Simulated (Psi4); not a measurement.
# SnH3F (SMILES [F][SnH3]) at CAM-B3LYP/def2-TZVP (core potential)

What is the vertical ionisation energy of SnH3F at CAM-B3LYP/def2-TZVP (core potential)? 

The results are computed with Psi4 1.11.

8 further runs of the same task are left out: 2 that didn't finish, 6 set aside as unsound or not needed.

### Step 1. The structure to begin with

SnH3F has 5 atoms, charge 0, and is taken as a singlet. SMILES: `[F][SnH3]`. Geometry: relaxed at PBE0-D4/def2-TZVP.

Bond lengths: F1–Sn2 1.926 Å, Sn2–H3 1.701 Å, Sn2–H4 1.701 Å, Sn2–H5 1.701 Å. Angles: F1–Sn2–H3 104.7°, F1–Sn2–H4 104.7°, F1–Sn2–H5 104.7°, H3–Sn2–H4 113.8°, H3–Sn2–H5 113.8°, H4–Sn2–H5 113.8°.

### Step 2. Energy and gradient at CAM-B3LYP/def2-TZVP (core potential)

job.in reads:

```
memory 1600 mb

molecule mol {
  0 1
  F
  Sn 1 R2
  H 2 R3 1 A3
  H 2 R4 3 A4 1 D4
  H 2 R5 3 A5 4 D5

  R2 = 1.92597
  R3 = 1.700655
  A3 = 104.73297
  R4 = 1.700677
  A4 = 113.76076
  D4 = 113.77532
  R5 = 1.700669
  A5 = 113.76213
  D5 = 132.44928
  units angstrom
  symmetry c1
}

set basis def2-TZVP
set puream true
set e_convergence 1e-09
set d_convergence 1e-08
set scf_type pk
set dft_radial_points 99
set dft_spherical_points 590

e_tot, wfn = gradient("cam-b3lyp", return_wfn=True)
print_variables()
```

The run is started by

```console
$ psi4 -i job.in -o job.out -n 1
```

job.out:

```text
[...]
    !!!  WARNING: ECP capability is in beta. Please check occupations closely.  !!!
[...]
  Running in c1 symmetry.
[...]
  Nuclear repulsion =   80.464971662716536
[...]
  Multiplicity = 1
[...]
  Nalpha       = 17
  Nbeta        = 17
[...]
    Number of basis functions: 99
[...]
 WARNING: Atomic UHF is not converging! Try casting from a smaller basis or call Rob at CCMST.
   -------------------------
[...]
   @RKS iter   1:  -315.80692132274100   -1.58430e+00   6.64676e-03 DIIS/ADIIS
[...]
   @RKS iter  10:  -315.95821847375197   -2.17142e-11   9.01103e-09 DIIS
[...]
    Orbital Energies [Eh]
    ---------------------
    Doubly Occupied:
       1A    -24.695278     2A     -5.199587     3A     -3.543924
       4A     -3.540474     5A     -3.540473     6A     -1.214198
       7A     -1.122473     8A     -1.122472     9A     -1.118236
      10A     -1.118236    11A     -1.102073    12A     -0.612934
      13A     -0.462510    14A     -0.461200    15A     -0.461199
      16A     -0.396435    17A     -0.396429
[...]
  @RKS Final Energy:  -315.95821847375197
   => Energetics <=
    Nuclear Repulsion Energy =             80.4649716627165361
    One-Electron Energy =                -678.1638314511368435
    Two-Electron Energy =                 303.2815412342902732
    DFT Exchange-Correlation Energy =     -21.5408999196218822
    Empirical Dispersion Energy =           0.0000000000000000
    VV10 Nonlocal Energy =                  0.0000000000000000
    Total Energy =                       -315.9582184737519697
[...]
 Multipole Moments:
 ------------------------------------------------------------------------------------
     Multipole            Electronic (a.u.)      Nuclear  (a.u.)        Total (a.u.)
 ------------------------------------------------------------------------------------
 L = 1.  Multiply by 2.5417464519 to convert [e a0] to [Debye]
 Dipole X            :          0.0000439           -0.0000324            0.0000116
 Dipole Y            :          0.0002452           -0.0001835            0.0000617
 Dipole Z            :         15.4323724          -14.3308793            1.1014931
 Magnitude           :                                                    1.1014931
[...]
  -Total Gradient:
     Atom            X                  Y                   Z
    ------   -----------------  -----------------  -----------------
       1        0.000000119145    -0.000002160183     0.000401661338
       2        0.000002274264     0.000000528439    -0.001584851995
       3       -0.000000379725    -0.001456254155     0.000394278335
       4       -0.001267634583     0.000729380708     0.000397623316
       5        0.001266297387     0.000728096705     0.000397231486
[...]
```

It took 56 s on 1 thread of Intel Xeon Platinum 8259CL at 2.50GHz (Skylake/Cascade Lake), shared host; peak memory 0.81 GiB.

### Step 3. The doublet cation: the energy at UCAM-B3LYP/def2-TZVP (core potential)

input.in reads:

```
memory 1.6 GB

molecule geom {
  1 2
  F
  Sn 1 1.92597
  H 2 1.700655 1 104.73297
  H 2 1.700677 3 113.76076 1 113.77532
  H 2 1.700669 3 113.76213 4 132.44928
  symmetry c1
  no_reorient
  no_com
}

set basis def2-TZVP
set reference uks
set puream true
set e_convergence 1e-09
set d_convergence 1e-08
set scf_type pk
set dft_radial_points 99
set dft_spherical_points 590
set maxiter 200

result, w = energy("cam-b3lyp", return_wfn=True)
oeprop(w, "WIBERG_LOWDIN_INDICES", "MAYER_INDICES", "MULLIKEN_CHARGES", title="CAM-B3LYP")
print_variables()
```

The run is started by

```console
$ psi4 input.in input.out -n 1
```

input.out:

```text
[...]
    !!!  WARNING: ECP capability is in beta. Please check occupations closely.  !!!
[...]
  Running in c1 symmetry.
[...]
  Nuclear repulsion =   80.464971662716536
[...]
  Multiplicity = 2
[...]
  Nalpha       = 17
  Nbeta        = 16
[...]
    Number of basis functions: 99
[...]
 WARNING: Atomic UHF is not converging! Try casting from a smaller basis or call Rob at CCMST.
   -------------------------
[...]
   @UKS iter   1:  -315.40489664476320   -1.07984e+00   5.68075e-03 ADIIS/DIIS
[...]
   @UKS iter  24:  -315.51812677740935    1.06866e-11   9.14145e-09 DIIS
[...]
   @S^2 Observed:                7.656532763E-01
[...]
    Orbital Energies [Eh]
    ---------------------
    Alpha Occupied:
       1A    -24.981186     2A     -5.474790     3A     -3.821744
       4A     -3.816255     5A     -3.811924     6A     -1.487804
       7A     -1.402669     8A     -1.396606     9A     -1.394475
      10A     -1.389314    11A     -1.374021    12A     -0.891742
      13A     -0.752909    14A     -0.730052    15A     -0.720275
      16A     -0.696443    17A     -0.650356
    Alpha Virtual:
      18A     -0.222459    19A     -0.209675    20A     -0.150556
      21A     -0.150316    22A     -0.067888    23A     -0.057538
      24A     -0.031479    25A     -0.009512    26A     -0.001887
[...]
  @UKS Final Energy:  -315.51812677740935
   => Energetics <=
    Nuclear Repulsion Energy =             80.4649716627165361
    One-Electron Energy =                -668.9459136479390509
    Two-Electron Energy =                 294.2947270623184863
    DFT Exchange-Correlation Energy =     -21.3319118545052930
    Empirical Dispersion Energy =           0.0000000000000000
    VV10 Nonlocal Energy =                  0.0000000000000000
    Total Energy =                       -315.5181267774093499
[...]
 Multipole Moments:
 ------------------------------------------------------------------------------------
     Multipole            Electronic (a.u.)      Nuclear  (a.u.)        Total (a.u.)
 ------------------------------------------------------------------------------------
 L = 1.  Multiply by 2.5417464519 to convert [e a0] to [Debye]
 Dipole X            :          0.0003888           -0.0000324            0.0003564
 Dipole Y            :         -0.4578500           -0.0001835           -0.4580335
 Dipole Z            :         15.7545574          -14.3308793            1.4236781
 Magnitude           :                                                    1.4955448
[...]
  Mulliken Charges: (a.u.)
   Center  Symbol    Alpha    Beta     Spin     Total
       1     F     4.76223  4.52909  0.23314 -0.29133
       2    SN    10.65024 10.56241  0.08783  0.78736
       3     H     0.60951  0.14446  0.46505  0.24603
       4     H     0.48894  0.38214  0.10680  0.12892
       5     H     0.48908  0.38190  0.10717  0.12902
   Total alpha = 17.00000, Total beta = 16.00000, Total charge =  1.00000
  Mayer Bond Indices:
  Total Bond Index:
[...]
```

It took 84 s on 1 thread of Intel Xeon Platinum 8259CL at 2.50GHz (Skylake/Cascade Lake), shared host; peak memory 0.82 GiB.

### Step 4. Summary of results

Level: CAM-B3LYP/def2-TZVP (core potential).

```
                                          quantity          value
                       singlet SnH3F: total energy  -315.95822 Eh
                      singlet SnH3F: dipole moment         2.80 D
                        singlet SnH3F: HOMO energy      -10.79 eV
                        singlet SnH3F: LUMO energy        0.00 eV
                      singlet SnH3F: HOMO–LUMO gap       10.79 eV
           singlet SnH3F: largest force on an atom     0.081 eV/Å
                      doublet cation: total energy  -315.51813 Eh
doublet cation: HOMO energy (highest over α and β)      -17.07 eV
 doublet cation: LUMO energy (lowest over α and β)      -13.17 eV
                              doublet cation: ⟨S²⟩          0.766
vertical ionisation energy (to the doublet cation)      11.976 eV
```

Removing an electron at fixed nuclei costs 11.98 eV (276 kcal/mol). −ε(HOMO) before ionisation, 10.79 eV, is 1.19 eV below this ionisation energy. Mulliken charges (doublet cation) run from -0.29 on F1 to +0.79 on Sn2; they depend strongly on the basis.
